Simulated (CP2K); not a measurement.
# PM3 run of GeCl2F (SMILES [F][Ge]([Cl])[Cl])

What is the vertical electron affinity of GeCl2F at PM3? 

The calculation is run with CP2K 2026.2.

## Step 1: The molecule

The species is GeCl2F (4 atoms), meant as a doublet with charge 0. SMILES: `[F][Ge]([Cl])[Cl]`. Geometry: a GFN2-xTB relaxation, a rough one for these elements and not checked as a minimum.

Bond lengths: F1–Ge2 1.843 Å, Ge2–Cl3 2.185 Å, Ge2–Cl4 2.185 Å. Angles: F1–Ge2–Cl3 101.5°, F1–Ge2–Cl4 101.5°, Cl3–Ge2–Cl4 109.3°.

## Step 2: Energy and forces at PM3

The input, molecule.xyz:

```xyz
4

F     -1.068920    -1.109970    -0.734830
Ge    -0.136240    -0.223600     0.585060
Cl    -0.723280     1.848960     0.217880
Cl     1.928430    -0.515390    -0.068110
```

The input, gas.inp:

```
&FORCE_EVAL
  METHOD Quickstep
  &DFT
    MULTIPLICITY 2
    UKS T
    &QS
      METHOD PM3
      EPS_DEFAULT 1.0E-10
      &SE
        &COULOMB
          CUTOFF [angstrom] 50
          RC_RANGE [angstrom] 0
        &END COULOMB
        &EXCHANGE
          CUTOFF [angstrom] 50
          RC_RANGE [angstrom] 0
        &END EXCHANGE
      &END SE
    &END QS
    &POISSON
      PERIODIC NONE
      POISSON_SOLVER ANALYTIC
    &END POISSON
    &SCF
      SCF_GUESS ATOMIC
      EPS_SCF 1.0E-06
      MAX_SCF 150
      ADDED_MOS 4
      &DIAGONALIZATION
        ALGORITHM STANDARD
      &END DIAGONALIZATION
      &MIXING
        METHOD DIRECT_P_MIXING
        ALPHA 0.4
      &END MIXING
    &END SCF
    # extra output
    &PRINT
      &MOMENTS
        PERIODIC F
        REFERENCE COM
        MAX_MOMENT 1
      &END MOMENTS
      &MO ON
        ENERGIES T
        OCCUPATION_NUMBERS T
        NDIGITS 6
        &EACH
          QS_SCF 0
        &END EACH
        ADD_LAST NUMERIC
      &END MO
      &HIRSHFELD OFF
      &END HIRSHFELD
    &END PRINT
  &END DFT
  # structure
  &SUBSYS
    # box in angstrom
    &CELL
      ABC 11 11 9.3
      PERIODIC NONE
    &END CELL
    &TOPOLOGY
      COORD_FILE_NAME molecule.xyz
      COORD_FILE_FORMAT XYZ
      &CENTER_COORDINATES
      &END CENTER_COORDINATES
    &END TOPOLOGY
  &END SUBSYS
  &PRINT
    &FORCES ON
    &END FORCES
  &END PRINT
&END FORCE_EVAL

&GLOBAL
  PROJECT_NAME gas
  RUN_TYPE ENERGY_FORCE
  PRINT_LEVEL MEDIUM
&END GLOBAL
```

On the command line:

```bash
$ OMP_NUM_THREADS=1 cp2k.psmp gas.inp > gas.out
```

The program printed:

```text
CP2K| version string:                                       CP2K version 2026.2
[...]
 GLOBAL| Method name                                                        CP2K
[...]
 GLOBAL| Run type                                                   ENERGY_FORCE
[...]
 *** WARNING in qs_environment.F:2210 :: More added MOs requested than     ***
 *** available. The full set of unoccupied MOs will be used. Use           ***
 *** 'ADDED_MOS -1' to always use all available MOs and to get rid of this ***
[...]
                             - Atoms:                                          4
[...]
                             - Spherical basis functions:                     16
[...]
 Number of electrons:                                                         13
[...]
     1 P_Mix/Diag. 0.40E+00    0.0     0.39360301       -40.3923863656 -4.04E+01
[...]
    21 DIIS/Diag.  0.40E-06    0.0     0.00000046       -42.7761783077 -1.25E-11
  *** SCF run converged in    21 steps ***
  Core-core repulsion energy [eV]:                           1057.65601166426268
  Core Hamiltonian energy [eV]:                             -1874.68735166695751
  Two-electron integral energy [eV]:                         -693.93533569075157
  Electronic energy [eV]:                                   -2221.65501951233364
  Total energy [eV]:                                        -1163.99900784807073
  Atomic reference energy [eV]:                              1159.13715105070537
  Heat of formation [kcal/mol]:                              -112.11709011050064
[...]
 SE_DIPOLE| Moment [Debye]          0.27547477       0.61630838      -2.53828625
 SE_DIPOLE| Derivative [a.u.]       0.00000000       0.00000000       0.00000000
 ENERGY| Total FORCE_EVAL ( QS ) energy [hartree]            -42.776178307728969
 FORCES| Atomic forces [hartree/bohr]
 FORCES|   Atom     x               y               z               |f|
 FORCES|      1  3.32750637E-02  3.08845360E-02  5.31941420E-02   6.99335482E-02
 FORCES|      2 -2.66975057E-02 -2.20150235E-02 -6.54450085E-02   7.40301777E-02
 FORCES|      3  2.16329825E-03 -9.29892612E-03  5.53809881E-03   1.10372290E-02
 FORCES|      4 -8.74085630E-03  4.29413618E-04  6.71276775E-03   1.10294250E-02
 FORCES| Sum    -2.22044605E-16  4.44089210E-16  3.46944695E-16
 FORCES| Total atomic force                                       6.05714169E-16
[...]
```

Run time: 1.3 s. Hardware: 1 thread of AMD EPYC 7R43 (Zen 3), shared host; peak memory 0.18 GiB.

## Step 3: The singlet anion

molecule.xyz is that of step 2.

The input, run.inp:

```
&GLOBAL
   PROJECT_NAME run
   RUN_TYPE ENERGY_FORCE
   PRINT_LEVEL MEDIUM
&END

&FORCE_EVAL
   METHOD Quickstep
   &DFT
      CHARGE -1
      &QS
         METHOD PM3
         EPS_DEFAULT 1.0E-10
         &SE
            &COULOMB
               CUTOFF [angstrom] 50
               RC_RANGE [angstrom] 0
            &END
            &EXCHANGE
               CUTOFF [angstrom] 50
               RC_RANGE [angstrom] 0
            &END
         &END
      &END
      ! isolated system
      &POISSON
         PERIODIC NONE
         POISSON_SOLVER ANALYTIC
      &END
      ! SCF settings
      &SCF
         SCF_GUESS ATOMIC
         EPS_SCF 1.0E-06
         MAX_SCF 80
         ADDED_MOS 4
         &DIAGONALIZATION
            ALGORITHM STANDARD
         &END
         &MIXING
            METHOD DIRECT_P_MIXING
            ALPHA 0.4
         &END
      &END
      &PRINT
         &MOMENTS
            PERIODIC F
            REFERENCE COM
            MAX_MOMENT 1
         &END
         &MO ON
            ENERGIES T
            OCCUPATION_NUMBERS T
            NDIGITS 6
            &EACH
               QS_SCF 0
            &END
            ADD_LAST NUMERIC
         &END
         &HIRSHFELD OFF
         &END
      &END
   &END
   &SUBSYS
      &CELL
         ABC 11 11 9.3
         PERIODIC NONE
      &END
      &TOPOLOGY
         COORD_FILE_NAME molecule.xyz
         COORD_FILE_FORMAT XYZ
         &CENTER_COORDINATES
         &END
      &END
   &END
   &PRINT
      &FORCES ON
      &END
   &END
&END
```

On the command line:

```bash
$ OMP_NUM_THREADS=1 cp2k.psmp -i run.inp > run.out 2>&1
```

The program printed:

```text
CP2K| version string:                                       CP2K version 2026.2
[...]
 GLOBAL| Method name                                                        CP2K
[...]
 GLOBAL| Run type                                                   ENERGY_FORCE
[...]
 *** WARNING in qs_environment.F:2210 :: More added MOs requested than     ***
 *** available. The full set of unoccupied MOs will be used. Use           ***
 *** 'ADDED_MOS -1' to always use all available MOs and to get rid of this ***
[...]
                             - Atoms:                                          4
[...]
                             - Spherical basis functions:                     16
[...]
 Number of electrons:                                                         26
[...]
     1 P_Mix/Diag. 0.40E+00    0.0     0.70092834       -40.8790540578 -4.09E+01
[...]
    33 DIIS/Diag.  0.17E-06    0.0     0.00000034       -42.9151706811 -6.28E-11
  *** SCF run converged in    33 steps ***
  Core-core repulsion energy [eV]:                           1057.65601166426268
  Core Hamiltonian energy [eV]:                             -1932.87177167978848
  Two-electron integral energy [eV]:                         -585.13084531477853
  Electronic energy [eV]:                                   -2225.43719433717752
  Total energy [eV]:                                        -1167.78118267291529
  Atomic reference energy [eV]:                              1159.13715105070537
  Heat of formation [kcal/mol]:                              -199.33612047778087
[...]
 SE_DIPOLE| Moment [Debye]          0.91071453       1.18903777      -1.38144577
 SE_DIPOLE| Derivative [a.u.]       0.00000000       0.00000000       0.00000000
 ENERGY| Total FORCE_EVAL ( QS ) energy [hartree]            -42.915170681095773
 FORCES| Atomic forces [hartree/bohr]
 FORCES|   Atom     x               y               z               |f|
 FORCES|      1  2.04989727E-02  2.06910443E-02  1.90032222E-02   3.47771426E-02
 FORCES|      2 -3.68356985E-02 -4.18945459E-02  4.90494911E-03   5.60007160E-02
 FORCES|      3 -5.15498298E-03  2.24778958E-02 -1.05158846E-02   2.53458769E-02
 FORCES|      4  2.14917088E-02 -1.27439408E-03 -1.33922867E-02   2.53549003E-02
 FORCES| Sum     7.21644966E-16  5.55111512E-16 -2.77555756E-17
 FORCES| Total atomic force                                       9.10873548E-16
[...]
```

Run time: 1.3 s. Hardware: 1 thread of AMD EPYC 7R43 (Zen 3), shared host; peak memory 0.18 GiB.

## Step 4: Results

At PM3:

```
                                                 quantity            value
                             doublet GeCl2F: total energy     -42.77618 Eh
                            doublet GeCl2F: dipole moment           2.63 D
       doublet GeCl2F: HOMO energy (highest over α and β)        -10.34 eV
        doublet GeCl2F: LUMO energy (lowest over α and β)         -2.49 eV
doublet GeCl2F: heat of formation at this unrelaxed shape  -112.1 kcal/mol
                 doublet GeCl2F: largest force on an atom       3.807 eV/Å
                              singlet anion: total energy     -42.91517 Eh
                               singlet anion: HOMO energy         -4.60 eV
                               singlet anion: LUMO energy          4.95 eV
                             singlet anion: HOMO–LUMO gap          9.55 eV
 singlet anion: heat of formation at this unrelaxed shape  -199.3 kcal/mol
                  singlet anion: largest force on an atom       2.880 eV/Å
        vertical electron affinity (to the singlet anion)         3.782 eV
```

What this shows: At fixed nuclei the extra electron is bound by 3.78 eV (87 kcal/mol). The largest force (doublet GeCl2F) is 3.81 eV/Å: the shape isn't a stationary point for this species at this level. A minimal valence basis can't be trusted even for the sign of an electron affinity.
